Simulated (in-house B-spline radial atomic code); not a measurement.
**Lv⁶⁵⁺: ionisation energy by several methods**

Aim: the ionisation energy of Lv⁶⁵⁺ by several methods, each as the difference of two self-consistent energies (Lv⁶⁵⁺ and the next ion, [Kr] 4d10 4f4).

Program: in-house B-spline radial atomic code version 1. Level of theory: scalar-relativistic (X2C), several functionals, spin-polarised; spherical all-electron atom at the radial basis limit. These are calculated values, not measurements, unless marked.

## Step 1: The atom as given

```
element       : livermorium (Z = 116)
charge        : +65
electrons     : 51
configuration : [Kr] 4d10 4f5
nucleus       : Fermi, rms radius 6.123 fm
```

The outer shells:

[Kr] 4d10 4f5
```
[Kr] core
4d [↑↓][↑↓][↑↓][↑↓][↑↓]
4f [↑ ][↑ ][↑ ][↑ ][↑ ][  ][  ]
```

Where spins are not typed, each open shell is filled with up spins first.

The configuration is taken from the isoelectronic series, and need not be the lowest at this charge.

## Step 2: LDA (VWN5)

Settings, as recorded:

```ini
Z = 116
electrons = 51.0
configuration = [Kr] 4d10 4f5
hamiltonian = x2c
method = lda,vwn
spin_polarised = True
nucleus = fermi
rms_radius = 6.122588435307758
mass_number = 293
atomic_mass = 293.204583
speed_of_light = 137.035999084
```

The program writes no log. Results of the run, from its result record (rounded, main fields):

```text
status: converged
scf [iteration, energy, orbital gradient]:
  - [1, -48282.2433363, 12.6]
  - [2, -48457.6863347, 2.1]
  - [3, -48465.347546, 0.809]
  - [4, -48466.5188319, 0.311]
  - [5, -48466.7143818, 0.0716]
  - [6, -48466.7253486, 0.000886]
  - [7, -48466.7253498, 1.61e-05]
  - [8, -48466.7253498, 2.7e-07]
energy [hartree]: {"total": -48466.7253498, "kinetic": 73571.1609135, "nuclear": -130966.197713, "coulomb": 9519.17401383, "xc": -590.862564102}
orbitals [hartree, bohr; first row names the columns]:
  - ["name", "occ", "eps", "<r>", "<r^2>", "<1/r>", "r_max"]
  - ["1s up", 1.0, -7860.6322, 0.0080705, 0.00010099, 262.33, 0.0036005]
  - ["1s down", 1.0, -7860.6332, 0.0080705, 0.00010099, 262.33, 0.0036005]
  - ["2s up", 1.0, -1731.8019, 0.03712, 0.0017134, 66.638, 0.031599]
  - ["2s down", 1.0, -1731.7805, 0.037119, 0.0017133, 66.64, 0.031599]
  - ["2p up", 3.0, -1325.4983, 0.038301, 0.0018297, 34.786, 0.02895]
  - ["2p down", 3.0, -1325.4722, 0.038299, 0.0018295, 34.787, 0.02895]
  - ["3s up", 1.0, -561.67632, 0.099519, 0.011522, 22.008, 0.093096]
  - ["3s down", 1.0, -561.28134, 0.099467, 0.011511, 22.026, 0.093064]
  - ["3p up", 3.0, -452.99015, 0.10889, 0.013899, 13.778, 0.10138]
  - ["3p down", 3.0, -452.52503, 0.10882, 0.013882, 13.789, 0.10132]
  - ["3d up", 5.0, -383.45086, 0.10245, 0.012238, 11.672, 0.085035]
  - ["3d down", 5.0, -383.06039, 0.10236, 0.012216, 11.681, 0.08497]
  - ["4s up", 1.0, -244.81314, 0.20702, 0.048624, 9.4037, 0.20301]
  - ["4s down", 1.0, -244.20606, 0.20717, 0.048688, 9.3904, 0.20305]
  - ["4p up", 3.0, -207.15452, 0.22903, 0.059757, 6.5926, 0.22537]
  - ["4p down", 3.0, -206.62029, 0.22926, 0.059868, 6.5822, 0.22546]
  - ["4d up", 5.0, -180.30235, 0.23383, 0.06277, 5.7391, 0.22714]
  - ["4d down", 5.0, -179.7817, 0.23414, 0.062928, 5.7287, 0.22727]
  - ["4f up", 5.0, -160.42144, 0.21488, 0.052237, 5.3473, 0.18537]
sum_r [bohr^k]: {"-1": 1252.558, "1": 7.399709, "2": 1.58911}
radius_at_0.001 [bohr]: 0.706
radius_enclosing [bohr]: {"0.5": 0.1232, "0.9": 0.2829, "0.99": 0.3987}
slater [hartree]:
  F0(4d up,4d up): 3.837
  F2(4d up,4d up): 1.9319
  F4(4d up,4d up): 1.3144
  F0(4d up,4d down): 3.8344
  F2(4d up,4d down): 1.9311
  F4(4d up,4d down): 1.3139
  F0(4d up,4f up): 3.9639
  F2(4d up,4f up): 1.9537
  F4(4d up,4f up): 1.2635
  G1(4d up,4f up): 1.9079
  G3(4d up,4f up): 1.3461
  G5(4d up,4f up): 0.99801
  F0(4d down,4d down): 3.8318
  F2(4d down,4d down): 1.9304
  F4(4d down,4d down): 1.3133
  F0(4d down,4f up): 3.9611
  F2(4d down,4f up): 1.9526
  F4(4d down,4f up): 1.2628
  F0(4f up,4f up): 4.2062
  F2(4f up,4f up): 2.2726
  F4(4f up,4f up): 1.4951
  F6(4f up,4f up): 1.0981
ionisation_energy [hartree]: 162.355484
```

Run time: 0.27 s. Hardware: 1 thread, shared host.

The run also solves the next ion with the same method; the record keeps the difference, ionisation_energy. radius_at_0.001 is where the density falls to 0.001 electrons per bohr³.

Radial density 4πr²n(r) and radial functions P(r) = rR(r):

```
r (bohr)      4πr²n  4d down   4f up
0.000872      133.9   0.0002  0.0000
 0.00125      165.4   0.0005  0.0000
 0.00179      195.2   0.0012  0.0000
 0.00257      217.2   0.0030  0.0000
 0.00369      222.8   0.0072  0.0001
 0.00528      206.7   0.0172  0.0002
 0.00758      174.9   0.0409  0.0007
  0.0109      153.9   0.0953  0.0026
  0.0156      176.2   0.2105  0.0087
  0.0223      230.3   0.4340  0.0283
  0.0320      241.9   0.8117  0.0871
  0.0459      194.9   1.2850  0.2446
  0.0658      209.5   1.5359  0.6026
  0.0944      226.8   0.9753  1.2440
   0.135      137.4  -0.6108  2.0050
   0.194      137.3  -2.1623  2.3287
   0.278      90.75  -2.0676  1.7167
   0.399      12.51  -0.8269  0.6701
   0.572     0.2231  -0.1150  0.1051
   0.819  0.0002588  -0.0038  0.0044
```

Clear maxima of the radial density (full grid of the record): 0.0037, 0.027, 0.079, 0.19 bohr.

## Step 3: BLYP, a GGA

The settings differ from step 2 so:

```diff
@@ -4,3 +4,3 @@
 hamiltonian = x2c
-method = lda,vwn
+method = b88,lyp
 spin_polarised = True
```

From the record:

```text
status: converged
iterations: 8
energy [hartree]: {"total": -48502.0844869, "kinetic": 73704.3729153, "nuclear": -131101.455735, "coulomb": 9521.61716702, "xc": -626.618834301}
orbitals [hartree, bohr; first row names the columns]:
  - ["name", "occ", "eps", "<r>"]
  - ["1s up", 1.0, -7869.0168, 0.00806]
  - ["1s down", 1.0, -7869.0178, 0.00806]
  - ["2s up", 1.0, -1733.5814, 0.037083]
  - ["2s down", 1.0, -1733.569, 0.037082]
  - ["2p up", 3.0, -1325.8077, 0.038291]
  - ["2p down", 3.0, -1325.7909, 0.038289]
  - ["3s up", 1.0, -562.14779, 0.099437]
  - ["3s down", 1.0, -561.76079, 0.099379]
  - ["3p up", 3.0, -453.07369, 0.10885]
  - ["3p down", 3.0, -452.60545, 0.10877]
  - ["3d up", 5.0, -383.45571, 0.10244]
  - ["3d down", 5.0, -383.07053, 0.10234]
  - ["4s up", 1.0, -244.98083, 0.20694]
  - ["4s down", 1.0, -244.35334, 0.2071]
  - ["4p up", 3.0, -207.21982, 0.22897]
  - ["4p down", 3.0, -206.67711, 0.22921]
  - ["4d up", 5.0, -180.32314, 0.2338]
  - ["4d down", 5.0, -179.7915, 0.23413]
  - ["4f up", 5.0, -160.40884, 0.21492]
sum_r [bohr^k]: {"-1": 1254.14, "1": 7.398434, "2": 1.588583}
ionisation_energy [hartree]: 162.341806
```

It took 0.24 s on 1 thread, shared host.

## Step 4: exchange-only LDA

The settings differ from step 3 so:

```diff
@@ -4,3 +4,3 @@
 hamiltonian = x2c
-method = b88,lyp
+method = lda,
 spin_polarised = True
```

From the record:

```text
status: converged
iterations: 8
energy [hartree]: {"total": -48459.7879569, "kinetic": 73569.256125, "nuclear": -130963.89085, "coulomb": 9518.75343296, "xc": -583.90666437}
orbitals [hartree, bohr; first row names the columns]:
  - ["name", "occ", "eps", "<r>"]
  - ["1s up", 1.0, -7860.4438, 0.0080706]
  - ["1s down", 1.0, -7860.4449, 0.0080706]
  - ["2s up", 1.0, -1731.6418, 0.03712]
  - ["2s down", 1.0, -1731.6201, 0.037119]
  - ["2p up", 3.0, -1325.3405, 0.038301]
  - ["2p down", 3.0, -1325.314, 0.038299]
  - ["3s up", 1.0, -561.53885, 0.099521]
  - ["3s down", 1.0, -561.13299, 0.099468]
  - ["3p up", 3.0, -452.85592, 0.10889]
  - ["3p down", 3.0, -452.37729, 0.10882]
  - ["3d up", 5.0, -383.31522, 0.10246]
  - ["3d down", 5.0, -382.91368, 0.10237]
  - ["4s up", 1.0, -244.69627, 0.20703]
  - ["4s down", 1.0, -244.06516, 0.20718]
  - ["4p up", 3.0, -207.03996, 0.22905]
  - ["4p down", 3.0, -206.48294, 0.22928]
  - ["4d up", 5.0, -180.18886, 0.23385]
  - ["4d down", 5.0, -179.64559, 0.23416]
  - ["4f up", 5.0, -160.30751, 0.21491]
sum_r [bohr^k]: {"-1": 1252.538, "1": 7.400202, "2": 1.589364}
ionisation_energy [hartree]: 162.240599
```

Wall time 0.22 s (1 thread, shared host).

## Step 5: PBE, a GGA

The settings differ from step 4 so:

```diff
@@ -4,3 +4,3 @@
 hamiltonian = x2c
-method = lda,
+method = pbe,pbe
 spin_polarised = True
```

From the record:

```text
status: converged
iterations: 8
energy [hartree]: {"total": -48499.5814113, "kinetic": 73698.5199819, "nuclear": -131095.348504, "coulomb": 9521.34339528, "xc": -624.096284792}
orbitals [hartree, bohr; first row names the columns]:
  - ["name", "occ", "eps", "<r>"]
  - ["1s up", 1.0, -7868.4456, 0.0080602]
  - ["1s down", 1.0, -7868.4465, 0.0080602]
  - ["2s up", 1.0, -1733.4644, 0.037085]
  - ["2s down", 1.0, -1733.4521, 0.037084]
  - ["2p up", 3.0, -1325.7023, 0.038293]
  - ["2p down", 3.0, -1325.6859, 0.038291]
  - ["3s up", 1.0, -562.13898, 0.099438]
  - ["3s down", 1.0, -561.75223, 0.099378]
  - ["3p up", 3.0, -453.06224, 0.10885]
  - ["3p down", 3.0, -452.59152, 0.10877]
  - ["3d up", 5.0, -383.44898, 0.10244]
  - ["3d down", 5.0, -383.06281, 0.10234]
  - ["4s up", 1.0, -244.99938, 0.20695]
  - ["4s down", 1.0, -244.37298, 0.20712]
  - ["4p up", 3.0, -207.24127, 0.22896]
  - ["4p down", 3.0, -206.70295, 0.22921]
  - ["4d up", 5.0, -180.34096, 0.23379]
  - ["4d down", 5.0, -179.81323, 0.23414]
  - ["4f up", 5.0, -160.42298, 0.21492]
sum_r [bohr^k]: {"-1": 1254.076, "1": 7.398458, "2": 1.588528}
ionisation_energy [hartree]: 162.355354
```

Run time: 0.23 s. Hardware: 1 thread, shared host.

## Step 6: All methods side by side

| method | rung | total energy (hartree) | ΔSCF (eV) | −ε highest (eV) |
| --- | --- | --- | --- | --- |
| LDA (VWN5) | LDA | -48466.7253 | 4417.92 | 4365.29 (4f up) |
| exchange-only LDA | LDA | -48459.7880 | 4414.79 | 4362.19 (4f up) |
| BLYP | GGA | -48502.0845 | 4417.55 | 4364.95 (4f up) |
| PBE | GGA | -48499.5814 | 4417.91 | 4365.33 (4f up) |

**Reading.** For the ionisation energy the methods span 3.13 eV, from exchange-only LDA (4414.79 eV) to LDA (VWN5) (4417.92 eV), which is 0.071 % of the mean. No tabulated value is at hand. Relativistic terms that a run leaves out are large in so heavy an atom.

Members of this set that are not shown: 3 used exact exchange with fractional occupations of an open shell, which is unsound here.

What each method cost (CPU seconds, one thread, shared host; runs marked * also made radial tables):

| method | CPU time |
| --- | --- |
| exchange-only LDA | 0.22 s |
| PBE | 0.23 s |
| BLYP | 0.24 s |
| LDA (VWN5)* | 0.27 s |
